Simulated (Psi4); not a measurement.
# B2PLYP/aug-cc-pVTZ (density fitting for correlation) run of LiBr (SMILES [Li][Br])

Aim: the energy change on altering one bond length of LiBr at B2PLYP/aug-cc-pVTZ (density fitting for correlation), from 2 runs. 

The calculation is run with Psi4 1.11.

2 further runs of the same task are left out: 2 set aside as unsound or not needed.

## (1) The molecule

The species is LiBr (2 atoms), meant as a singlet with charge 0. SMILES: `[Li][Br]`. The coordinates come from a PBE0-D4/def2-TZVP relaxation.

Bond lengths: Li1–Br2 2.172 Å.

## (2) A single-point energy at B2PLYP/aug-cc-pVTZ (density fitting for correlation)

Input file brli.inp:

```
memory 1.6 GB

molecule {
  Li    -1.72021769     0.52477694    -0.89969861
  Br     1.77577564    -0.63853846     0.90725751
  units au
  symmetry c1
  no_reorient
  no_com
}

set {
  basis                aug-cc-pVTZ
  puream               true
  e_convergence        1e-09
  d_convergence        1e-08
  scf_type             pk
  dft_radial_points    99
  dft_spherical_points 590
  num_frozen_docc      9
}

energy("b2plyp")
```

Started as:

```
$ psi4 -n 1 brli.inp brli.out
```

brli.out:

```text
[...]
  Running in c1 symmetry.
[...]
  Nuclear repulsion =   25.586658996937384
[...]
  Multiplicity = 1
[...]
  Nalpha       = 19
  Nbeta        = 19
[...]
    Number of basis functions: 105
[...]
   @RKS iter   1: -2580.98662143285492   -1.59114e+00   1.14261e-02 DIIS/ADIIS
[...]
   @RKS iter   9: -2581.31406384951970   -2.59206e-11   3.27090e-09 DIIS
[...]
    Orbital Energies [Eh]
    ---------------------
    Doubly Occupied:
       1A   -485.773005     2A    -63.524093     3A    -57.146078
       4A    -57.145968     5A    -57.145968     6A     -9.083351
       7A     -6.816286     8A     -6.815481     9A     -6.815481
      10A     -2.777322    11A     -2.776932    12A     -2.776932
      13A     -2.776237    14A     -2.776236    15A     -2.229930
      16A     -0.779960    17A     -0.314462    18A     -0.288028
      19A     -0.288028
[...]
  @RKS Final Energy: -2581.31406384951970
   => Energetics <=
    Nuclear Repulsion Energy =             25.5866589969373841
    One-Electron Energy =               -3646.4897332058571919
    Two-Electron Energy =                1083.9092446427157483
    DFT Exchange-Correlation Energy =     -44.3202342833150453
    Empirical Dispersion Energy =           0.0000000000000000
    VV10 Nonlocal Energy =                  0.0000000000000000
    Total Energy =                      -2581.3140638495192434
[...]
 Multipole Moments:
 ------------------------------------------------------------------------------------
     Multipole            Electronic (a.u.)      Nuclear  (a.u.)        Total (a.u.)
 ------------------------------------------------------------------------------------
 L = 1.  Multiply by 2.5417464519 to convert [e a0] to [Debye]
 Dipole X            :        -59.4198731           56.9914943           -2.4283788
 Dipole Y            :         21.5825747          -20.7745153            0.8080594
 Dipole Z            :        -30.3100607           29.0549170           -1.2551437
 Magnitude           :                                                    2.8505033
[...]
```

Wall time 26 s (1 thread of Intel Xeon Platinum 8375C at 2.90GHz (Ice Lake), shared host); peak memory 1.4 GiB.

## (3) The distorted shape

Input file run_ase.py:

```python
import numpy as np
from ase.calculators.psi4 import Psi4
from ase import Atoms

atoms = Atoms(['Li', 'Br'], positions=[
    [-1.835319, 0.585506, -0.954210],
    [0.939700, -0.337900, 0.480100],
])
calc = Psi4(atoms=atoms, method='b2plyp', basis='aug-cc-pVTZ', memory='1600MB', num_threads=1, charge=0, multiplicity=1, label='psi4-calc')
calc.psi4.set_options({'puream': True, 'e_convergence': 1e-09, 'd_convergence': 1e-08, 'scf_type': 'pk', 'dft_radial_points': 99, 'dft_spherical_points': 590, 'num_frozen_docc': 9})
atoms.calc = calc

print(f'energy: {atoms.get_potential_energy():.6f} eV')
```

Started as:

```
$ python run_ase.py
```

psi4-calc.dat:

```text
[...]
  Running in c1 symmetry.
[...]
  Nuclear repulsion =   17.057655925090838
[...]
  Multiplicity = 1
[...]
  Nalpha       = 19
  Nbeta        = 19
[...]
    Number of basis functions: 105
[...]
   @RKS iter   1: -2580.91447090657857   -1.58342e+00   1.13439e-02 ADIIS/DIIS
[...]
   @RKS iter  11: -2581.26032513511200   -1.86446e-11   3.16588e-09 DIIS
[...]
    Orbital Energies [Eh]
    ---------------------
    Doubly Occupied:
       1A   -485.737326     2A    -63.487740     3A    -57.110190
       4A    -57.109424     5A    -57.109424     6A     -9.046384
       7A     -6.780382     8A     -6.777755     9A     -6.777755
      10A     -2.741260    11A     -2.740432    12A     -2.740432
      13A     -2.737959    14A     -2.737957    15A     -2.325085
      16A     -0.730946    17A     -0.255653    18A     -0.243443
      19A     -0.243442
[...]
  @RKS Final Energy: -2581.26032513511200
   => Energetics <=
    Nuclear Repulsion Energy =             17.0576559250908382
    One-Electron Energy =               -3630.5801841620636878
    Two-Electron Energy =                1076.5507445616281075
    DFT Exchange-Correlation Energy =     -44.2885414597672380
    Empirical Dispersion Energy =           0.0000000000000000
    VV10 Nonlocal Energy =                  0.0000000000000000
    Total Energy =                      -2581.2603251351119980
[...]
 Multipole Moments:
 ------------------------------------------------------------------------------------
     Multipole            Electronic (a.u.)      Nuclear  (a.u.)        Total (a.u.)
 ------------------------------------------------------------------------------------
 L = 1.  Multiply by 2.5417464519 to convert [e a0] to [Debye]
 Dipole X            :         -4.6441948            0.5373197           -4.1068751
 Dipole Y            :          1.5453867           -0.1787967            1.3665900
 Dipole Z            :         -2.4004214            0.2777217           -2.1226997
 Magnitude           :                                                    4.8207723
[...]
```

Standard output:

```text
energy: -70241.920532 eV
```

It took 27 s on 1 thread of Intel Xeon Platinum 8375C at 2.90GHz (Ice Lake), shared host; peak memory 1.5 GiB.

## (4) Results

At B2PLYP/aug-cc-pVTZ (density fitting for correlation), 9 core orbitals frozen:

```
                                                           quantity           value
                                          first shape: total energy  -2581.39679 Eh
                     first shape: HOMO energy (SCF part's orbitals)        -7.84 eV
                     first shape: LUMO energy (SCF part's orbitals)        -1.09 eV
                   first shape: HOMO–LUMO gap (SCF part's orbitals)         6.74 eV
                                      distorted shape: total energy  -2581.34299 Eh
                 distorted shape: HOMO energy (SCF part's orbitals)        -6.62 eV
                 distorted shape: LUMO energy (SCF part's orbitals)        -2.12 eV
               distorted shape: HOMO–LUMO gap (SCF part's orbitals)         4.50 eV
energy change with the Li1–Br2 bond stretched from 2.172 to 3.257 Å        1.464 eV
```

In words: With the Li1–Br2 bond stretched from 2.172 to 3.257 Å the energy rises by 1.46 eV (34 kcal/mol). The first shape isn't relaxed at this level, so the change isn't measured from a minimum.
